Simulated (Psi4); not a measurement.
# CH6AlNO (SMILES [CH3][Al]([NH2])[OH]) at CCSD(T)/6-31G(d) (spherical functions)

What is the energy change on altering one bond length of CH6AlNO at CCSD(T)/6-31G* (spherical functions)? 

Program for the calculation: Psi4 1.11.

4 further runs of the same task are left out: 4 that didn't finish.

### 1 The system as given

CH6AlNO has 10 atoms, charge 0, and is taken as a singlet. As SMILES, `[CH3][Al]([NH2])[OH]`. The shape is that of a PBE0-D4/def2-TZVP optimisation. This is one conformer, not always the lowest.

Bond lengths: C1–Al2 1.941 Å, Al2–N3 1.771 Å, Al2–O4 1.701 Å, C1–H5 1.094 Å, C1–H6 1.094 Å, C1–H7 1.093 Å, N3–H8 1.007 Å, N3–H9 1.006 Å, O4–H10 0.955 Å. Some angles: C1–Al2–N3 121.8°, C1–Al2–O4 118.1°, N3–Al2–O4 120.1°, Al2–C1–H5 111.0°, Al2–C1–H6 110.9°, Al2–C1–H7 112.4°, Al2–N3–H8 123.8°, Al2–N3–H9 126.3°, Al2–O4–H10 124.7°, H5–C1–H6 106.7°.

### 2 The energy at CCSD(T)/6-31G(d) (spherical functions)

The input, job.in:

```
memory 2200 MB

molecule molecule1 {
  C     -1.256300     1.059400    -0.079900
  Al     0.360100    -0.011800    -0.153900
  N      0.497500    -1.553400     0.706800
  O      1.665800     0.571500    -1.074400
  H     -1.627800     1.276900    -1.085300
  H     -1.064700     2.023600     0.399900
  H     -2.058000     0.565600     0.474700
  H     -0.239800    -1.950800     1.265800
  H      1.301300    -2.159000     0.719500
  H      2.504900     0.126700    -1.170100
  symmetry c1
  no_reorient
  no_com
}

set {
  basis 6-31G*
  puream true
  e_convergence 1e-09
  d_convergence 1e-08
  scf_type pk
  num_frozen_docc 8
}

result, w = energy("ccsd(t)", return_wfn=True)
```

On the command line:

```console
psi4 -i job.in -o job.out -n 1
```

job.out, shortened:

```text
[...]
  Running in c1 symmetry.
[...]
  Nuclear repulsion =  157.806078875420610
[...]
  Multiplicity = 1
[...]
  Nalpha       = 20
  Nbeta        = 20
[...]
    Number of basis functions: 72
[...]
   @RHF iter   1:  -412.42889865007214   -1.14717e+00   9.85889e-03 DIIS/ADIIS
[...]
   @RHF iter  12:  -412.66377136280528   -1.93268e-12   2.10024e-09 DIIS
[...]
    Orbital Energies [Eh]
    ---------------------
    Doubly Occupied:
       1A    -58.430565     2A    -20.521304     3A    -15.516785
       4A    -11.180655     5A     -4.858653     6A     -3.174258
       7A     -3.172708     8A     -3.171127     9A     -1.283965
      10A     -1.097862    11A     -0.909811    12A     -0.664169
      13A     -0.631820    14A     -0.575520    15A     -0.531414
      16A     -0.529318    17A     -0.491343    18A     -0.479429
      19A     -0.420052    20A     -0.389707
[...]
  @RHF Final Energy:  -412.66377136280528
   => Energetics <=
    Nuclear Repulsion Energy =            157.8060788754206101
    One-Electron Energy =                -884.8787696642502851
    Two-Electron Energy =                 314.4089194260244540
    Total Energy =                       -412.6637713628052779
[...]
 Multipole Moments:
 ------------------------------------------------------------------------------------
     Multipole            Electronic (a.u.)      Nuclear  (a.u.)        Total (a.u.)
 ------------------------------------------------------------------------------------
 L = 1.  Multiply by 2.5417464519 to convert [e a0] to [Debye]
 Dipole X            :        -23.9376568           24.1285901            0.1909333
 Dipole Y            :         -0.3388455           -0.4078029           -0.7466484
 Dipole Z            :         10.8042574          -10.4373353            0.3669221
 Magnitude           :                                                    0.8535638
[...]
      * MP2 total energy                      = -413.191211768264566
[...]
      * CCSD total energy                     = -413.226642293167231
[...]
      * CCSD(T) total energy                  = -413.237656845563720
[...]
```

It took 9.9 s on 1 thread of Intel Xeon 6975P-C (Granite Rapids), shared host; peak memory 0.38 GiB.

### 3 The distorted shape

The input, ch6alno.json:

```json
{
 "schema_name": "qcschema_input",
 "schema_version": 1,
 "molecule": {
  "schema_name": "qcschema_molecule",
  "schema_version": 2,
  "symbols": ["C", "Al", "N", "O", "H", "H", "H", "H", "H", "H"],
  "geometry": [-1.81245711, 1.67317674, 1.36889682, 1.24209619, -0.35109789, 1.22905708, 1.50174456, -3.26429968, 2.85554436, 3.7095116, 0.75117936, -0.51043581, -3.07609619, 2.41299129, -2.05091976, -1.45038559, 3.49525067, 2.27558741, -3.32745055, 0.74002998, 2.41693893, 0.10844949, -4.01527684, 3.91190126, 3.02070642, -4.40871782, 2.87954388, 5.29518079, -0.08937082, -0.6912826],
  "molecular_charge": 0,
  "molecular_multiplicity": 1,
  "fix_symmetry": "c1",
  "fix_com": true,
  "fix_orientation": true
 },
 "driver": "energy",
 "model": {
  "method": "ccsd(t)",
  "basis": "6-31G*"
 },
 "keywords": {
  "puream": true,
  "e_convergence": 1e-09,
  "d_convergence": 1e-08,
  "scf_type": "pk",
  "num_frozen_docc": 8
 }
}
```

On the command line:

```console
psi4 --qcschema ch6alno.json -n 1 --memory 2200MB
```

stdout, shortened:

```text
[...]
  Running in c1 symmetry.
[...]
  Nuclear repulsion =  155.451656596889308
[...]
  Multiplicity = 1
[...]
  Nalpha       = 20
  Nbeta        = 20
[...]
    Number of basis functions: 72
[...]
   @RHF iter   1:  -412.23439568216924   -1.30427e+00   1.01610e-02 ADIIS/DIIS
[...]
   @RHF iter  13:  -412.52299309616183   -7.95808e-13   2.05011e-09 DIIS
[...]
    Orbital Energies [Eh]
    ---------------------
    Doubly Occupied:
       1A    -58.444558     2A    -20.524266     3A    -15.525377
       4A    -11.258384     5A     -4.871739     6A     -3.187531
       7A     -3.185929     8A     -3.184424     9A     -1.286746
      10A     -1.106018    11A     -0.893913    12A     -0.667569
      13A     -0.639827    14A     -0.583484    15A     -0.557288
      16A     -0.494665    17A     -0.483704    18A     -0.460518
      19A     -0.398656    20A     -0.359463
[...]
  @RHF Final Energy:  -412.52299309616183
   => Energetics <=
    Nuclear Repulsion Energy =            155.4516565968893076
    One-Electron Energy =                -879.7211801093530994
    Two-Electron Energy =                 311.7465304163019937
    Total Energy =                       -412.5229930961618265
[...]
 Multipole Moments:
 ------------------------------------------------------------------------------------
     Multipole            Electronic (a.u.)      Nuclear  (a.u.)        Total (a.u.)
 ------------------------------------------------------------------------------------
 L = 1.  Multiply by 2.5417464519 to convert [e a0] to [Debye]
 Dipole X            :        -45.6489971           46.0312169            0.3822198
 Dipole Y            :         12.3551825          -13.2309685           -0.8757861
 Dipole Z            :        -47.9299967           48.8382161            0.9082195
 Magnitude           :                                                    1.3183155
[...]
      * MP2 total energy                      = -413.060720949986603
[...]
      * CCSD total energy                     = -413.109184817927542
[...]
      * CCSD(T) total energy                  = -413.124097107176169
[...]
```

The result, in JSON:

```text
{
 "driver": "energy",
 "model": {
  "method": "ccsd(t)",
  "basis": "6-31G*"
 },
 "success": true,
 "return_result": -413.12409710717617,
 "properties": {
  "calcinfo_nbasis": 72,
  "calcinfo_nmo": 72,
  "calcinfo_nalpha": 20,
  "calcinfo_nbeta": 20,
  "calcinfo_natom": 10,
  "nuclear_repulsion_energy": 155.4516565968893,
  "return_energy": -413.12409710717617,
  "scf_one_electron_energy": -879.7211801093531,
  "scf_two_electron_energy": 311.746530416302,
  "scf_dipole_moment": [0.3822198111103319, -0.8757860662565502, 0.9082194688980891],
  "scf_total_energy": -412.5229930961618,
  "scf_iterations": 13,
  "mp2_same_spin_correlation_energy": -0.12995059462529424,
  "mp2_opposite_spin_correlation_energy": -0.4077772592002672,
  "mp2_singles_energy": -7.952107605134053e-28,
  "mp2_doubles_energy": -0.5377278538255614,
  "mp2_correlation_energy": -0.5377278538255614,
  "mp2_total_energy": -413.0607209499866,
  "ccsd_same_spin_correlation_energy": -0.11518927510789678,
  "ccsd_opposite_spin_correlation_energy": -0.47100244665860325,
  "ccsd_singles_energy": 0.0,
  "ccsd_doubles_energy": -0.5861917217665,
  "ccsd_correlation_energy": -0.5861917217664999,
  "ccsd_total_energy": -413.10918481792754,
  "ccsd_iterations": 19,
  "ccsd_prt_pr_correlation_energy": -0.6011040110151542,
  "ccsd_prt_pr_total_energy": -413.12409710717617
 }
}
```

Run time: 11 s. Hardware: 1 thread of Intel Xeon 6975P-C (Granite Rapids), shared host; peak memory 0.37 GiB.

### 4 Results

Level: CCSD(T)/6-31G* (spherical functions), 8 core orbitals frozen.

| quantity | value |
| --- | --- |
| first shape: total energy | -413.23766 Eh |
| first shape: HOMO energy (Hartree–Fock orbitals) | -10.60 eV |
| first shape: LUMO energy (Hartree–Fock orbitals) | 3.42 eV |
| first shape: HOMO–LUMO gap (Hartree–Fock orbitals) | 14.03 eV |
| first shape: correlation energy (8 core orbitals frozen) | -573.9 mEh |
| first shape: (T) correction | -11.01 mEh |
| first shape: T1 diagnostic | 0.012 |
| distorted shape: total energy | -413.12410 Eh |
| distorted shape: HOMO energy (Hartree–Fock orbitals) | -9.78 eV |
| distorted shape: LUMO energy (Hartree–Fock orbitals) | 1.95 eV |
| distorted shape: HOMO–LUMO gap (Hartree–Fock orbitals) | 11.73 eV |
| distorted shape: correlation energy (8 core orbitals frozen) | -601.1 mEh |
| distorted shape: (T) correction | -14.91 mEh |
| distorted shape: T1 diagnostic | 0.018 |
| energy change with the C1–H5 bond stretched from 1.094 to 1.969 Å | 3.090 eV |

What this shows: With the C1–H5 bond stretched from 1.094 to 1.969 Å the energy rises by 3.09 eV (71 kcal/mol). The first shape isn't relaxed at this level, so the change isn't measured from a minimum. The triples (first shape) make up 1.9 % of the correlation energy. The triples (distorted shape) make up 2.5 % of the correlation energy.
